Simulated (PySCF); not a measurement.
# C₃H₅BF₂: NMR shifts at several levels of theory, part 2 of 2

PySCF 2.14.0. Atoms count from 0.

## (9) Shielding tensors: wB97X-D/pcSseg-2

Job settings and geometry (Å):

```
{"job": {"kind": "nmr", "xc": "wB97X-D", "basis": "pcSseg-2", "pop": false}, "charge": 0, "multiplicity": 1}
F      1.727290    -2.156049     0.411206
B      1.127856    -1.128069    -0.163475
F      1.565440    -0.789858    -1.368697
C     -0.013078    -0.346563     0.508348
C     -0.094675     1.149473     0.245330
C     -1.088268     0.250571    -0.383527
H     -0.333992    -0.681271     1.498723
H      0.677911     1.592296    -0.389033
H     -0.410159     1.778591     1.081122
H     -2.109178     0.242235     0.006001
H     -1.011827     0.065101    -1.458276
```

With the program's defaults for keys left out, this is: GIAO wB97X-D/pcSseg-2 NMR shielding, non-relativistic, gas phase.

The log of the run:

```text
coarse grid: 9616 points
cycle   1  E = -341.9294615979  dE =  9.360e-01  |g| = 6.874e-01  |ddm| = 2.162e+00
cycle   2  E = -341.9321223045  dE = -2.661e-03  |g| = 7.690e-01  |ddm| = 6.091e-01
cycle   3  E = -342.0093955577  dE = -7.727e-02  |g| = 3.878e-02  |ddm| = 2.753e-01
cycle   4  E = -342.0097065069  dE = -3.109e-04  |g| = 2.171e-02  |ddm| = 3.791e-02
cycle   5  E = -342.0098131385  dE = -1.066e-04  |g| = 4.584e-03  |ddm| = 1.879e-02
cycle   6  E = -342.0098180905  dE = -4.952e-06  |g| = 6.853e-04  |ddm| = 3.270e-03
final grid: 94904 points
cycle   7  E = -342.0089708681  dE = -3.019e-04  |g| = 9.215e-03  |ddm| = 5.656e-02
cycle   8  E = -342.0089724454  dE = -1.577e-06  |g| = 9.352e-03  |ddm| = 8.661e-03
cycle   9  E = -342.0089853289  dE = -1.288e-05  |g| = 6.759e-04  |ddm| = 3.674e-03
cycle  10  E = -342.0089854011  dE = -7.224e-08  |g| = 3.730e-04  |ddm| = 7.680e-04
cycle  11  E = -342.0089854324  dE = -3.131e-08  |g| = 5.137e-05  |ddm| = 2.575e-04
cycle  12  E = -342.0089854335  dE = -1.056e-09  |g| = 1.504e-05  |ddm| = 7.752e-05
cycle  13  E = -342.0089854336  dE = -7.617e-11  |g| = 5.111e-06  |ddm| = 2.083e-05
converged SCF energy = -342.0089854336

GIAO shielding tensors (ppm)
atom      isotropic    diamagn.    paramagn.     s11        s22        s33       span
  0 F      259.933     465.053    -205.120     86.966    314.603    378.229    291.263
  1 B       71.517     193.998    -122.481     38.237     78.407     97.907     59.671
  2 F      280.962     467.762    -186.800    123.968    321.490    397.428    273.460
  3 C      190.767     249.915     -59.148    152.597    180.614    239.090     86.493
  4 C      177.165     248.298     -71.133    150.790    173.196    207.510     56.720
  5 C      177.198     248.297     -71.098    151.074    173.202    207.319     56.244
  6 H       31.452      31.102       0.350     24.540     27.963     41.851     17.311
  7 H       30.609      30.775      -0.166     24.662     27.792     39.373     14.711
  8 H       30.556      29.698       0.858     24.875     26.086     40.705     15.831
  9 H       30.553      29.686       0.867     24.872     26.090     40.697     15.825
 10 H       30.592      30.763      -0.170     24.643     27.770     39.364     14.721
```

Run time: 47 s. Hardware: 1 thread of Arm Neoverse V1, shared host; peak memory 1.2 GiB.

In short: δ C4 7.2, C3 -6.4, F0 -84.0, B1 28.4, H8 0.80, H7 0.76 ppm (means over like atoms).

## (10) NMR shieldings: LC-wPBE/pcSseg-2

The job, as its differences from that of step 9:

```diff
@@ -1,2 +1,2 @@
-{"job": {"kind": "nmr", "xc": "wB97X-D", "basis": "pcSseg-2", "pop": false}, "charge": 0, "multiplicity": 1}
+{"job": {"kind": "nmr", "xc": "LC-wPBE", "basis": "pcSseg-2", "pop": false}, "charge": 0, "multiplicity": 1}
 F      1.727290    -2.156049     0.411206
```

Method: GIAO LC-wPBE/pcSseg-2 NMR shielding, non-relativistic, gas phase.

The log of the run:

```text
coarse grid: 9616 points
cycle   1  E = -341.8268366289  dE =  1.044e+00  |g| = 6.901e-01  |ddm| = 2.139e+00
cycle   2  E = -341.8427888373  dE = -1.595e-02  |g| = 7.364e-01  |ddm| = 5.690e-01
cycle   3  E = -341.9116619125  dE = -6.887e-02  |g| = 4.203e-02  |ddm| = 2.524e-01
cycle   4  E = -341.9121662825  dE = -5.044e-04  |g| = 1.659e-02  |ddm| = 4.759e-02
cycle   5  E = -341.9122313889  dE = -6.511e-05  |g| = 4.451e-03  |ddm| = 1.800e-02
cycle   6  E = -341.9122365573  dE = -5.168e-06  |g| = 1.070e-03  |ddm| = 3.580e-03
final grid: 94904 points
cycle   7  E = -341.9123564411  dE = -1.820e-04  |g| = 6.681e-03  |ddm| = 4.281e-02
cycle   8  E = -341.9123587732  dE = -2.332e-06  |g| = 6.257e-03  |ddm| = 5.543e-03
cycle   9  E = -341.9123646482  dE = -5.875e-06  |g| = 5.827e-04  |ddm| = 2.640e-03
cycle  10  E = -341.9123646945  dE = -4.625e-08  |g| = 3.219e-04  |ddm| = 5.960e-04
cycle  11  E = -341.9123647155  dE = -2.102e-08  |g| = 3.909e-05  |ddm| = 1.865e-04
cycle  12  E = -341.9123647163  dE = -7.732e-10  |g| = 1.145e-05  |ddm| = 8.991e-05
converged SCF energy = -341.9123647163

GIAO shielding tensors (ppm)
atom      isotropic    diamagn.    paramagn.     s11        s22        s33       span
  0 F      256.960     466.531    -209.571     81.308    310.582    378.991    297.684
  1 B       68.888     193.667    -124.779     33.786     78.376     94.501     60.715
  2 F      277.668     468.663    -190.995    117.351    317.623    398.029    280.677
  3 C      193.920     248.636     -54.717    156.295    185.068    240.395     84.101
  4 C      181.049     246.847     -65.799    155.013    178.483    209.650     54.637
  5 C      181.072     246.848     -65.776    155.290    178.500    209.427     54.137
  6 H       31.313      31.066       0.247     24.312     27.756     41.871     17.558
  7 H       30.519      30.737      -0.218     24.482     27.569     39.506     15.025
  8 H       30.479      29.850       0.629     24.710     25.863     40.863     16.153
  9 H       30.475      29.837       0.638     24.707     25.865     40.854     16.147
 10 H       30.501      30.724      -0.223     24.462     27.547     39.495     15.033
```

Wall time 57 s (1 thread of Arm Neoverse V1, shared host); peak memory 1.1 GiB.

Key values: δ C4 7.2, C3 -5.6, F0 -63.7, B1 30.1, H8 0.84, H7 0.81 ppm (means over like atoms).

## (11) Shielding tensors: PBE0/6-31G

The job, as its differences from that of step 10:

```diff
@@ -1,2 +1,2 @@
-{"job": {"kind": "nmr", "xc": "LC-wPBE", "basis": "pcSseg-2", "pop": false}, "charge": 0, "multiplicity": 1}
+{"job": {"kind": "nmr", "xc": "PBE0", "basis": "6-31G", "pop": true}, "charge": 0, "multiplicity": 1}
 F      1.727290    -2.156049     0.411206
```

Method: GIAO PBE0/6-31G NMR shielding, non-relativistic, gas phase.

The log of the run:

```text
coarse grid: 9616 points
cycle   1  E = -341.4541821766  dE =  8.483e-01  |g| = 6.527e-01  |ddm| = 3.060e+00
cycle   2  E = -341.4044057968  dE =  4.978e-02  |g| = 8.864e-01  |ddm| = 1.112e+00
cycle   3  E = -341.5344108909  dE = -1.300e-01  |g| = 5.206e-02  |ddm| = 6.324e-01
cycle   4  E = -341.5349783291  dE = -5.674e-04  |g| = 2.185e-02  |ddm| = 7.079e-02
cycle   5  E = -341.5350979976  dE = -1.197e-04  |g| = 9.136e-04  |ddm| = 2.366e-02
cycle   6  E = -341.5350982301  dE = -2.326e-07  |g| = 4.313e-04  |ddm| = 2.137e-03
final grid: 94904 points
cycle   7  E = -341.5128019649  dE = -1.521e-05  |g| = 5.479e-03  |ddm| = 1.684e-02
cycle   8  E = -341.5127999531  dE =  2.012e-06  |g| = 6.186e-03  |ddm| = 1.183e-02
cycle   9  E = -341.5128102194  dE = -1.027e-05  |g| = 4.584e-04  |ddm| = 6.505e-03
cycle  10  E = -341.5128102501  dE = -3.063e-08  |g| = 1.259e-04  |ddm| = 4.097e-04
cycle  11  E = -341.5128102527  dE = -2.611e-09  |g| = 2.568e-05  |ddm| = 1.157e-04
cycle  12  E = -341.5128102528  dE = -1.507e-10  |g| = 9.655e-06  |ddm| = 3.468e-05
converged SCF energy = -341.5128102528

GIAO shielding tensors (ppm)
atom      isotropic    diamagn.    paramagn.     s11        s22        s33       span
  0 F      243.663     469.329    -225.666     47.858    295.217    387.913    340.055
  1 B       86.651     196.161    -109.510     52.292     97.201    110.460     58.168
  2 F      268.236     473.157    -204.922     89.510    308.356    406.841    317.331
  3 C      201.561     253.995     -52.434    164.565    197.831    242.288     77.723
  4 C      190.655     251.978     -61.323    165.141    190.558    216.265     51.124
  5 C      190.734     251.981     -61.246    165.488    190.569    216.146     50.659
  6 H       32.640      31.111       1.529     25.679     29.390     42.852     17.172
  7 H       31.642      30.577       1.065     25.642     29.274     40.010     14.367
  8 H       31.639      30.529       1.110     25.983     27.556     41.379     15.396
  9 H       31.639      30.524       1.116     25.986     27.558     41.374     15.388
 10 H       31.624      30.569       1.055     25.620     29.251     40.000     14.380
```

Wall time 5.1 s (1 thread of Arm Neoverse V1, shared host); peak memory 0.52 GiB.

In short: δ C4 8.8, C3 -2.0, F0 -78.6, B1 26.5, H7 0.98, H8 0.97 ppm (means over like atoms).

## (12) Shielding tensors: PBE0/STO-3G

The job, as its differences from that of step 11:

```diff
@@ -1,2 +1,2 @@
-{"job": {"kind": "nmr", "xc": "PBE0", "basis": "6-31G", "pop": true}, "charge": 0, "multiplicity": 1}
+{"job": {"kind": "nmr", "xc": "PBE0", "basis": "STO-3G", "pop": true}, "charge": 0, "multiplicity": 1}
 F      1.727290    -2.156049     0.411206
```

Level: GIAO PBE0/STO-3G NMR shielding, non-relativistic, gas phase.

The log of the run:

```text
coarse grid: 9616 points
cycle   1  E = -336.9712912355  dE =  8.338e-01  |g| = 4.869e-01  |ddm| = 4.197e+00
cycle   2  E = -336.9753684139  dE = -4.077e-03  |g| = 5.407e-01  |ddm| = 1.345e+00
cycle   3  E = -337.0638338253  dE = -8.847e-02  |g| = 3.890e-02  |ddm| = 6.526e-01
cycle   4  E = -337.0642512859  dE = -4.175e-04  |g| = 1.370e-02  |ddm| = 6.740e-02
cycle   5  E = -337.0643046648  dE = -5.338e-05  |g| = 2.627e-03  |ddm| = 1.956e-02
cycle   6  E = -337.0643067117  dE = -2.047e-06  |g| = 5.136e-04  |ddm| = 4.033e-03
final grid: 94904 points
cycle   7  E = -337.0295247177  dE = -5.033e-06  |g| = 2.751e-03  |ddm| = 1.065e-02
cycle   8  E = -337.0295252811  dE = -5.634e-07  |g| = 2.450e-03  |ddm| = 6.988e-03
cycle   9  E = -337.0295271734  dE = -1.892e-06  |g| = 2.296e-04  |ddm| = 3.356e-03
cycle  10  E = -337.0295271898  dE = -1.643e-08  |g| = 2.615e-05  |ddm| = 3.124e-04
cycle  11  E = -337.0295271900  dE = -2.208e-10  |g| = 1.036e-05  |ddm| = 4.833e-05
converged SCF energy = -337.0295271900

GIAO shielding tensors (ppm)
atom      isotropic    diamagn.    paramagn.     s11        s22        s33       span
  0 F      287.985     452.177    -164.191     90.262    209.299    564.394    474.132
  1 B      107.766     204.779     -97.014     96.229    107.923    119.146     22.917
  2 F      298.248     454.132    -155.884    121.057    209.638    564.049    442.992
  3 C      228.913     250.357     -21.444    195.454    230.292    260.992     65.538
  4 C      217.496     251.734     -34.238    195.368    216.700    240.421     45.053
  5 C      217.468     251.721     -34.252    195.588    216.729    240.088     44.500
  6 H       32.328      31.937       0.392     25.247     29.614     42.123     16.877
  7 H       31.920      31.932      -0.013     25.783     29.511     40.464     14.681
  8 H       31.829      30.952       0.877     25.915     28.046     41.525     15.609
  9 H       31.816      30.942       0.874     25.903     28.039     41.508     15.605
 10 H       31.891      31.916      -0.025     25.752     29.473     40.449     14.698
```

It took 2.6 s on 1 thread of Arm Neoverse V1, shared host; peak memory 0.52 GiB.

This run: δ C4 17.2, C3 5.8, F0 11.3, B1 21.0, H8 0.78, H7 0.70 ppm (means over like atoms).

## (13) Comparing the runs: NMR shifts

Shifts (ppm), means over like atoms, with basis size and wall time:

```
               run    C4    C3    H8    H7     H6     F0    B1  functions   time
     PBE0/pcSseg-2   7.2  -6.2  0.80  0.75  -0.06  -88.0  28.9        286   37 s
 mPW1PW91/pcSseg-2   7.4  -6.1  0.80  0.76  -0.06  -87.6  28.9        286   36 s
     WP04/pcSseg-2   9.5  -4.7  0.85  0.86  -0.01  -99.6  29.1        286   37 s
    B97-2/pcSseg-2   7.4  -6.5  0.80  0.75  -0.10  -92.6  27.8        286   35 s
BHandHLYP/pcSseg-2   5.4  -8.3  0.79  0.74  -0.16  -79.1  29.7        286   35 s
CAM-B3LYP/pcSseg-2   6.5  -6.7  0.83  0.78  -0.05  -79.6  30.0        286   49 s
  wB97X-D/pcSseg-2   7.2  -6.4  0.80  0.76  -0.10  -84.0  28.4        286   47 s
  LC-wPBE/pcSseg-2   7.2  -5.6  0.84  0.81   0.00  -63.7  30.1        286   57 s
        PBE0/6-31G   8.8  -2.0  0.97  0.98  -0.03  -78.6  26.5         64  5.1 s
       PBE0/STO-3G  17.2   5.8  0.78  0.70   0.28   11.3  21.0         35  2.6 s
```

## (14) Results

The summary covers parts 1 to 2.

| quantity | value |
| --- | --- |
| point group | Cs |
| rotational constants (main isotopes) | 6.95, 2.48, 2.13 GHz |
| ¹³C shifts against TMS (PBE0/pcSseg-2, means over atoms taken as alike) | 7.2, -6.2 ppm |
| ¹H shifts against TMS (PBE0/pcSseg-2, means over atoms taken as alike) | 0.80, 0.75, -0.06 ppm |
| ¹⁹F shifts against CFCl3 (PBE0/pcSseg-2, means over atoms taken as alike) | -88.0 ppm |
| ¹¹B shifts against BF3·OEt2 (PBE0/pcSseg-2) | 28.9 ppm |
| range of the shift of F0 (with its like atoms) (minimal bases aside) | -99.6 to -63.7 ppm |
| property runs in this session | 10, of which 0 failed and 1 gave unsound results |

What this shows: Single values in the summary come from the first sound run of each kind (PBE0/pcSseg-2), which need not be the best level. The start of the PBE0/def2-SVP relaxation was shaken at random by about 0.01 Å, so part of the energy gained, and of the first lengths quoted, undoes that. Over 16 steps the energy fell by 0.074 eV; of the close pairs, F0–B1 changed most, 1.353 to 1.321 Å. At PBE0/pcSseg-2: Shielding is most anisotropic at F0, F2 (span 291 ppm, paramagnetic term -204 ppm). Leaving out the minimal-basis runs, which are unusable for shieldings: In ppm, F0 (with its like atoms) moves most: its shift spreads over 36.0 ppm, from -99.6 (WP04/pcSseg-2) to -63.7 (LC-wPBE/pcSseg-2). Most of that comes from the computed reference, not from the atom's own shielding.
